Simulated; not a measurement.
# Si3S2: from a guess to a relaxed structure, part 3 of 3

Aim: relax a trial structure of Si3S2 and see where it ends.

DFT PBE, scalar-relativistic, plane waves, PAW. Earlier steps stand in the parts before.

### Step 5. Relaxation on the finer mesh

The end of the coarse run is made exact in the group found at a tolerance of 0.06 Å and reduced to its primitive cell.

The input, input.yaml:

```yaml
crystal:
  lattice:
    - [-2.4158958297, 2.4158958297, 3.6685889355]
    - [2.4158958297, -2.4158958297, 3.6685889355]
    - [2.4158958297, 2.4158958297, -3.6685889355]
  atoms:
    - { symbol: Si, position: [0.6677545662, 0.6677545662, 0.0] }
    - { symbol: Si, position: [0.3322454338, 0.3322454338, 0.0] }
    - { symbol: Si, position: [0.0, 0.0, 0.0] }
    - { symbol: S, position: [0.75, 0.25, 0.5] }
    - { symbol: S, position: [0.25, 0.75, 0.5] }
basis:
  ecutwfc: 420
kpoints:
  mp_grid: { grid: [12, 12, 12] }
hamiltonian:
  xc: pbe
scf:
  occupations: { method: gaussian, width: 0.1 }
output:
  forces: true
  stress: true
  eigenvalues: true
  write_density: true
  write_potential: true
  elf: true
  volumetric_format: npy
relax:
  adjacent_minimum: "off"
  f_tol: 0.01
  max_steps: 80
  cell: { stress_tol: 0.05 }
```

On the command line:

```console
dft run input.yaml --threads 1 --pin off --max-ram 2560MiB --backend cpu --events-out ev --progress --plain --runs-dir out
```

The program printed:

```text
Warning: RAYON_NUM_THREADS=1 ignored (pool sized by the plan → 1); use --threads N
Engine: dft, x86_64-unknown-linux-gnu
Pseudopotentials: kind: paw
Pseudopotential: Si, paw, valence charge 4, recommended cutoff 420 eV (normal), Si.paw
Pseudopotential: S, paw, valence charge 6, recommended cutoff 420 eV (normal), S.paw
Functional definition: PBE
  parameter kappa = 0.804
  parameter beta = 0.06672455060314922
  exchange = pbe_x(kappa = kappa, mu = beta*pi^2/3)
  correlation = pbe_c(beta = beta)
Crystal: 5 atoms, lattice volume = 85.648 Å³
Basis set: ecut = 420 eV, 1665 PW (Γ), exchange–correlation on 72×72×72 points (8 copies of the dense FFT grid, shifted against one another)
Bands: 17, of which v1, the nominal top of the filled ones, is band 12 counted from 1 (11 counted from 0)
Symmetry: 16 space group operations
Space group: I4/mmm (ITA 139), of the structure as read, at distance tolerance 4.4e-5 Å
k-points: 163 of 1728
Non-local potential: Si, projectors of the file, l = 0: 2, l = 1: 2, l = 2: 2
Non-local potential: S, projectors of the file, l = 0: 2, l = 1: 2, l = 2: 2
PAW form: soft (Blöchl's): semilocal exchange-correlation on the pseudo side does not see the compensation charge
PAW one-centre angular grid: Si, 110 points (default); XC on 64 Gauss nodes
PAW one-centre angular grid: S, 110 points (default); XC on 64 Gauss nodes
Initial density: superposition of atomic densities (neutral atoms: chi_scale 0, normalization atom), corrected by the library's trained network
Initial wavefunctions: pseudopotential atomic-orbital guess
Functional: x = pbe(κ = 0.804, μ = 0.2195149727645171), c = pbe(β = 0.06672455060314922)
SCF iter   1: F=—  HF=-3709.888862 eV  |F-HF|=—  |Δ(HF+E_count)|=         —  Δρ=3.35e-3  dr2=7.02e-3  ethr=1.77e-3  ⟨swp⟩=6.1  Hψ=16084  notcnv=0
preconditioner: auto → Kerker (q_TF=auto, 2.207 Å⁻¹)  [metal: Δε(μ)=0.011 eV  Ē_g=8.563 eV  σ=0.100 eV  W_gap=0.06  n_scr=14 (ndim 8)  ℏωp=19.7 eV  f_vac=0.000  D(μ)=2.04/eV (n_scr^D=14)]
SCF iter   2: F=—  HF=-3709.888775 eV  |F-HF|=—  |Δ(HF+E_count)|=   8.68e-5  Δρ=2.00e-3  dr2=2.48e-3  ethr=2.92e-5  ⟨swp⟩=1.7  Hψ=4951  notcnv=0
SCF iter   3: F=—  HF=-3709.888764 eV  |F-HF|=—  |Δ(HF+E_count)|=   1.07e-5  Δρ=2.08e-4  dr2=2.97e-5  ethr=1.03e-5  ⟨swp⟩=2.6  Hψ=4430  notcnv=0
SCF iter   4: F=—  HF=-3709.888792 eV  |F-HF|=—  |Δ(HF+E_count)|=   2.76e-5  Δρ=9.18e-5  dr2=5.39e-6  ethr=1.24e-7  ⟨swp⟩=2.2  Hψ=4411  notcnv=0
SCF iter   5: F=—  HF=-3709.888793 eV  |F-HF|=—  |Δ(HF+E_count)|=   1.28e-6  Δρ=1.20e-5  dr2=1.27e-7  ethr=2.24e-8  ⟨swp⟩=2.5  Hψ=4606  notcnv=0
SCF iter   6: F=-3709.888793 eV  HF=-3709.888793 eV  |F-HF|=4.63e-9  |Δ(HF+E_count)|=   6.73e-8  Δρ=4.59e-6  dr2=2.11e-8  ethr=4.17e-10  ⟨swp⟩=10.2  Hψ=19492  notcnv=0
SCF 1 converged in 6 iterations: F = -3709.888793 eV  dr2 = 2.11e-8
relax step   1: F+E_penalty+E_count = -3709.88879330 eV  Δ(F+E_penalty+E_count) = +0.000e0 eV  max|allowed force component| = 2.363e-2 eV/Å  Δτ_max = 0.0000 Å  P = +0.295 GPa  Ω = 85.648 Å³  (6 SCF iters, dr2 threshold 1.00e-7 eV, accepted)
Crystal: 5 atoms, lattice volume = 85.917 Å³
Initial density: handed on by an earlier stage of this run
Initial wavefunctions: those handed on with the density
iter 1 solved again at ethr=3.29e-7 eV; its pass at ethr=3.10e-3 eV (dr2=7.90e-5 eV) is discarded
SCF iter   1: F=—  HF=-3709.889569 eV  |F-HF|=—  |Δ(HF+E_count)|=         —  Δρ=2.85e-4  dr2=8.34e-5  ethr=3.29e-7  ⟨swp⟩=2.3  Hψ=17435  notcnv=0
preconditioner: auto → Kerker (q_TF=auto, 2.206 Å⁻¹)  [metal: Δε(μ)=0.017 eV  Ē_g=8.550 eV  σ=0.100 eV  W_gap=0.09  n_scr=14 (ndim 8)  ℏωp=19.6 eV  f_vac=0.000  D(μ)=1.99/eV (n_scr^D=14)]
SCF iter   2: F=—  HF=-3709.889578 eV  |F-HF|=—  |Δ(HF+E_count)|=   9.27e-6  Δρ=1.49e-4  dr2=1.89e-5  ethr=3.29e-7  ⟨swp⟩=2.0  Hψ=3966  notcnv=0
SCF iter   3: F=—  HF=-3709.889575 eV  |F-HF|=—  |Δ(HF+E_count)|=   3.08e-6  Δρ=3.31e-5  dr2=9.54e-7  ethr=7.89e-8  ⟨swp⟩=2.1  Hψ=4187  notcnv=0
SCF iter   4: F=-3709.889575 eV  HF=-3709.889575 eV  |F-HF|=8.32e-9  |Δ(HF+E_count)|=   2.48e-8  Δρ=6.06e-6  dr2=3.53e-8  ethr=2.08e-9  ⟨swp⟩=9.6  Hψ=21360  notcnv=0
SCF 2 converged in 4 iterations: F = -3709.889575 eV  dr2 = 3.53e-8
relax step   2: F+E_penalty+E_count = -3709.88957481 eV  Δ(F+E_penalty+E_count) = -7.815e-4 eV  max|allowed force component| = 1.398e-2 eV/Å  Δτ_max = 0.0018 Å  P = +0.124 GPa  Ω = 85.917 Å³  energy of the carried Pulay correction = -2.589e-5 eV  (4 SCF iters, dr2 threshold 5.00e-7 eV, accepted)
Crystal: 5 atoms, lattice volume = 86.123 Å³
Basis set: ecut = 420 eV, 1697 PW (Γ), exchange–correlation on 72×72×72 points (8 copies of the dense FFT grid, shifted against one another)
iter 1 solved again at ethr=2.22e-7 eV; its pass at ethr=3.10e-3 eV (dr2=5.32e-5 eV) is discarded
SCF iter   1: F=—  HF=-3709.889743 eV  |F-HF|=—  |Δ(HF+E_count)|=         —  Δρ=2.40e-4  dr2=5.70e-5  ethr=2.22e-7  ⟨swp⟩=2.1  Hψ=17344  notcnv=0
preconditioner: auto → Kerker (q_TF=auto, 2.205 Å⁻¹)  [metal: Δε(μ)=0.013 eV  Ē_g=8.537 eV  σ=0.100 eV  W_gap=0.08  n_scr=14 (ndim 8)  ℏωp=19.6 eV  f_vac=0.000  D(μ)=1.95/eV (n_scr^D=14)]
SCF iter   2: F=—  HF=-3709.889757 eV  |F-HF|=—  |Δ(HF+E_count)|=   1.40e-5  Δρ=1.28e-4  dr2=1.37e-5  ethr=2.22e-7  ⟨swp⟩=2.0  Hψ=3878  notcnv=0
SCF iter   3: F=—  HF=-3709.889755 eV  |F-HF|=—  |Δ(HF+E_count)|=   2.15e-6  Δρ=2.67e-5  dr2=6.33e-7  ethr=5.70e-8  ⟨swp⟩=2.0  Hψ=4055  notcnv=0
SCF iter   4: F=-3709.889755 eV  HF=-3709.889755 eV  |F-HF|=6.33e-9  |Δ(HF+E_count)|=   2.85e-8  Δρ=5.33e-6  dr2=2.82e-8  ethr=4.91e-10  ⟨swp⟩=9.7  Hψ=20142  notcnv=0
SCF 3 converged in 4 iterations: F = -3709.889755 eV  dr2 = 2.82e-8
relax step   3: F+E_penalty+E_count = -3709.88975532 eV  Δ(F+E_penalty+E_count) = -1.805e-4 eV  max|allowed force component| = 2.347e-3 eV/Å  Δτ_max = 0.0019 Å  P = +0.003 GPa  Ω = 86.123 Å³  energy of the carried Pulay correction = -4.569e-5 eV  (4 SCF iters, dr2 threshold 1.18e-7 eV, accepted)
Initial wavefunctions: pseudopotential atomic-orbital guess (no wavefunctions were taken with the density)
iter 1 solved again at ethr=2.48e-7 eV; its pass at ethr=3.10e-3 eV (dr2=5.95e-5 eV) is discarded
SCF iter   1: F=—  HF=-3709.889784 eV  |F-HF|=—  |Δ(HF+E_count)|=         —  Δρ=6.67e-6  dr2=2.97e-8  ethr=2.48e-7  ⟨swp⟩=3.0  Hψ=23974  notcnv=0
eigensolver tolerance schedule: the retry pair's looser diagonalisation over-reported the residual by 2003.26 of it (diagonalisation noise at 0.19 of the residual, at the tolerance the schedule requests for it); recorded, not acted on — ethr = c·dr2/N_el stays at c = 1.0e-1
preconditioner: auto → Kerker (q_TF=auto, 2.205 Å⁻¹)  [metal: Δε(μ)=0.013 eV  Ē_g=8.537 eV  σ=0.100 eV  W_gap=0.07  n_scr=14 (ndim 8)  ℏωp=19.6 eV  f_vac=0.000  D(μ)=1.95/eV (n_scr^D=14)]
SCF iter   2: F=—  HF=-3709.889808 eV  |F-HF|=—  |Δ(HF+E_count)|=   2.42e-5  Δρ=4.07e-6  dr2=1.31e-8  ethr=1.24e-10  ⟨swp⟩=2.2  Hψ=4633  notcnv=0
SCF iter   3: F=—  HF=-3709.889808 eV  |F-HF|=—  |Δ(HF+E_count)|=   1.61e-8  Δρ=7.25e-7  dr2=5.89e-10  ethr=5.48e-11  ⟨swp⟩=2.5  Hψ=4584  notcnv=0
SCF iter   4: F=-3709.889808 eV  HF=-3709.889808 eV  |F-HF|=3.32e-11  |Δ(HF+E_count)|=  4.27e-10  Δρ=1.99e-7  dr2=2.52e-11  ethr=1.00e-12  ⟨swp⟩=4.9  Hψ=15551  notcnv=0
SCF 4 converged in 4 iterations: F = -3709.889808 eV  dr2 = 2.52e-11
relax step   4: F+E_penalty+E_count = -3709.88980779 eV  Δ(F+E_penalty+E_count) = -5.247e-5 eV  max|allowed force component| = 2.331e-3 eV/Å  Δτ_max = 0.0000 Å  P = +0.004 GPa  Ω = 86.123 Å³  stress off target by 4.21e-3 GPa  SCF on the basis re-selected at this cell (its energy is not comparable with the rows above)  (4 SCF iters)
basis re-selected at this cell: Δ(F+E_penalty+E_count) = -5.247e-5 eV, ΔP = +0.001 GPa vs the last step (what re-selecting the basis moved, of the pressure what is left beyond the Pulay correction that the steps carried, after the strain that the cell walked since its last selection, with what the two solves' SCF thresholds leave and, on support functions, any second-order correction that the steps lacked; it is no measure of the basis error at this ecutwfc). This SCF's stress stands 4.21e-3 GPa from its target on what of the cell is left free (relax.cell.stress_tol is 5.00e-2 GPa) and its largest allowed force component is 2.33e-3 eV/Å (relax.f_tol is 1.00e-2 eV/Å): within both
SCF converged after 4 iterations
Free energy (F): -3709.889808 eV
Harris-Foulkes:  -3709.889808 eV  (|F-HF|=3.32e-11)
Internal energy: -3709.880049 eV  (E = F + TS)
E sigma→0 (E₀):  -3709.884928 eV
Entropy (-TS):   -0.009759 eV (-1.952 meV/atom)
Fermi energy:    8.528030 eV
--- Per-component energies (eV) ---
  E_band       = 52.133726
  E_kinetic    = 331.457417
  E_local      = -230.655991  (includes V_loc(G=0)·N_el)
  E_nonlocal   = 134.556335
  E_hartree    = 73.582064
  E_xc         = -359.835026
  E_vxc        = -315.172308  (∫ρ·V_xc dr)
  E_paw        = -2736.521435  (= ΣΔE_a)
  E_vpaw       = -15.215905  (= ΣTr[D̂ρ^β])
  E_aug_tail   = 0.000027  (compensation charges beyond the density's cutoff)
  E_ewald      = -922.463440
  E_smearing   = -0.009759  (= −TS)
  E_closure    = 0.000000  (closes the sum)
  Σ components = -3709.889808   (vs F -3709.889808, Δ=0.00e0)
--- Forces (eV/Å), atoms counted from 1 ---
  atom   1  Si     0.00000000     0.00000000    -0.00233053
  atom   2  Si     0.00000000     0.00000000     0.00233053
  atom   3  Si    -0.00000000     0.00000000    -0.00000000
  atom   4  S     -0.00000000     0.00000000     0.00000000
  atom   5  S     -0.00000000     0.00000000     0.00000000
  max |Σ_I F_I| component: 2.08e-17 eV/Å
--- Stress (GPa, compression-positive) ---
        0.004207       0.000000      -0.000000
        0.000000       0.004207      -0.000000
        0.000000       0.000000       0.003521
  P = ⅓ Tr σ = 0.0040 GPa (0.040 kbar)
--- Band table (eV; the first three rows and the last of 163) ---
  k-point 0: bands = ["-7.1844", "-4.2852", "1.6804", "1.8356", "1.8356", "1.8800", "2.8550", "4.2721", "4.2721", "4.3343", "4.6509", "6.9878", "6.9878", "7.7944", "10.6217", "11.9874", "13.2747"]
  k-point 1: bands = ["-7.1157", "-4.3611", "0.9867", "1.3321", "2.0479", "2.6952", "2.8730", "4.2865", "4.3743", "4.4028", "4.4584", "7.2661", "7.3631", "7.9811", "10.9395", "11.7633", "12.8668"]
  k-point 2: bands = ["-6.9131", "-4.5524", "0.2678", "0.4876", "2.3521", "2.6430", "3.9044", "4.0083", "4.5612", "4.6170", "4.6298", "7.9974", "8.2222", "8.3874", "11.1708", "11.3770", "11.9406"]
  k-point 162: bands = ["-6.4766", "-4.6090", "-0.7351", "-0.2758", "0.9955", "0.9955", "4.3760", "4.8344", "4.8344", "6.7275", "7.4642", "9.9601", "10.0672", "10.4245", "10.4245", "11.9988", "12.4303"]
--- Relaxed structure (3 steps of the walk, 3 accepted, 1 SCFs on fresh bases) ---
  F+E_penalty+E_count = -3709.88980779 eV   max|allowed force component| = 2.331e-3 eV/Å   (the final SCF, on the basis selected at the relaxed cell)
  cell:  # Å, volume = 86.1233 Å³
    - [-2.4238688378899123, 2.4238688378899123, 3.664735888826933]
    - [2.4238688378899123, -2.4238688378899123, 3.664735888826933]
    - [2.4238688378899123, 2.4238688378899123, -3.664735888826933]
  atoms:
    - { symbol: Si, position: [0.6682477028396954, 0.6682477028396954, -2.2594776234529086e-35] }
    - { symbol: Si, position: [0.3317522971603045, 0.3317522971603045, -3.521977019622977e-35] }
    - { symbol: Si, position: [2.3642925201980652e-20, 2.3642925201980677e-20, 5.169284134526099e-36] }
    - { symbol: S, position: [0.7499999999999999, 0.24999999999999997, 0.49999999999999994] }
    - { symbol: S, position: [0.24999999999999997, 0.7499999999999999, 0.49999999999999994] }
```

It took 2.3 min on 1 thread of AMD EPYC (Zen 3), shared host; peak memory 0.54 GiB.

The steps of the relaxation:

```csv
step,E - E(step 1) (eV/cell),largest force component (eV/Å),pressure (GPa),volume (Å³)
1,0.0000,0.0236,0.29,85.65
2,-0.0008,0.0140,0.12,85.92
3,-0.0010,0.0023,0.00,86.12
4,-0.0010,0.0023,0.00,86.12
```

Step 1 is the start. Step 4 repeats the geometry before it on a plane-wave basis chosen anew for that cell, so its energy need not be comparable with the rows above.

Lengths and angles in the start's conventional setting:

|  | before | after | change |
| --- | --- | --- | --- |
| a (Å) | 4.832 | 4.848 | +0.3 % |
| b (Å) | 4.832 | 4.848 | +0.3 % |
| c (Å) | 7.337 | 7.329 | -0.1 % |
| volume (Å³/atom) | 17.13 | 17.22 | +0.6 % |
| shortest distance (Å) | 2.438 | 2.432 | -0.3 % |
| space group (0.01 Å) | I4/mmm | I4/mmm | same |

The run keeps the 16 symmetry operations of the start, so it could not have lowered the symmetry.

The maps below are laid out on this run's own conventional cell (a, b, c = 4.848, 4.848, 7.329 Å).

Density in a lattice plane of the grid's cell (edges 4.85 and 7.33 Å, at 0.000 of the third edge), which holds Si and S.

Ten even steps from ' ' (0.04 e/Å³) to '@' (1.10 e/Å³):
```
..::--::..              ..::--::
====--........::--::........--==
==--::....::++##%%##++::....::--
==--::::::==%%@@##@@%%==::::::--
------::--**@@**  **@@**--::----
  ..------++@@@@##@@@@++------..
  ..::::::--++##%%##++--::::::..
::--::::......::--::......::::--
====::..                  ..::==
==--::..                  ..::--
====::..                  ..::==
::--::::......::--::......::::--
  ..::::::--++##%%##++--::::::..
  ..------++@@@@##@@@@++------..
------::--**@@**  **@@**--::----
==--::::::==%%@@##@@%%==::::::--
==--::....::++##%%##++::....::--
====--........::--::........--==
..::--::..              ..::--::
  ..::::..              ..::::..
```
Columns run along the first of these edges and rows up along the second, over one cell in 16 and 20 even steps from the bottom left corner. Atoms in the plane (fractional): Si at (0.00, 0.67), Si at (0.00, 0.33), Si at (0.00, 0.00), S at (0.50, 0.75), S at (0.50, 0.25).

ELF in the same plane.

Ten even steps from ' ' (0.01) to '@' (0.94):
```
++**####==::..::::::..::==####**
%%%%%%++::--++##%%##++--::++%%%%
@@%%**--::++%%@@@@@@%%++::--**%%
@@%%**--==##%%**==**%%##==--**%%
******++**%%%%::  ::%%%%**++****
++==**####%%@@**==**@@%%####**==
##==++##**##%%@@@@@@%%##**##++==
##******====**##%%##**====******
@@@@%%++::....::::::....::++%%@@
@@@@%%==..              ..==%%@@
@@@@%%++::....::::::....::++%%@@
##******====**##%%##**====******
##==++##**##%%@@@@@@%%##**##++==
++==**####%%@@**==**@@%%####**==
******++**%%%%::  ::%%%%**++****
@@%%**--==##%%**==**%%##==--**%%
@@%%**--::++%%@@@@@@%%++::--**%%
%%%%%%++::--++##%%##++--::++%%%%
++**####==::..::::::..::==####**
%%****##++::          ::++##****
```
Columns run along the first of these edges and rows up along the second, over one cell in 16 and 20 even steps from the bottom left corner. Atoms in the plane (fractional): Si at (0.00, 0.67), Si at (0.00, 0.33), Si at (0.00, 0.00), S at (0.50, 0.75), S at (0.50, 0.25).

Both are smooth fields of the valence electrons: close to the nuclei they are not physical.

Outside the cores ELF peaks at 0.94 on the Si–Si line, 1.0 Å from Si; 0.87 in the shell around S, 0.8 Å from S; 0.87 beside S, off the lines to its neighbours, 0.9 Å from S.

### Step 6. Summary of results

The summary covers parts 1 to 3. Changes of volume or cell count from the first structure of part 1.

| quantity | value |
| --- | --- |
| symmetry at the end (tolerance 0.05 Å) | space group I4/mmm (No. 139) |
| conventional cell | a = 4.848 Å, b = 4.848 Å, c = 7.329 Å, α = 90.00°, β = 90.00°, γ = 90.00° |
| volume | 17.22 Å³/atom |
| energy over the elements | +0.33 eV/atom |
| gap on the mesh | none (metal) |

What this shows: The space group I4/mmm (No. 139) is kept, and the volume per atom shrinks by 22.4 % from the first guess. With a positive formation energy it can't be a ground state. No finished test with a distortion of lower symmetry is shown, so the end may be a saddle point. The final runs have no spin polarisation, so no magnetic state was tried and one may lie lower.
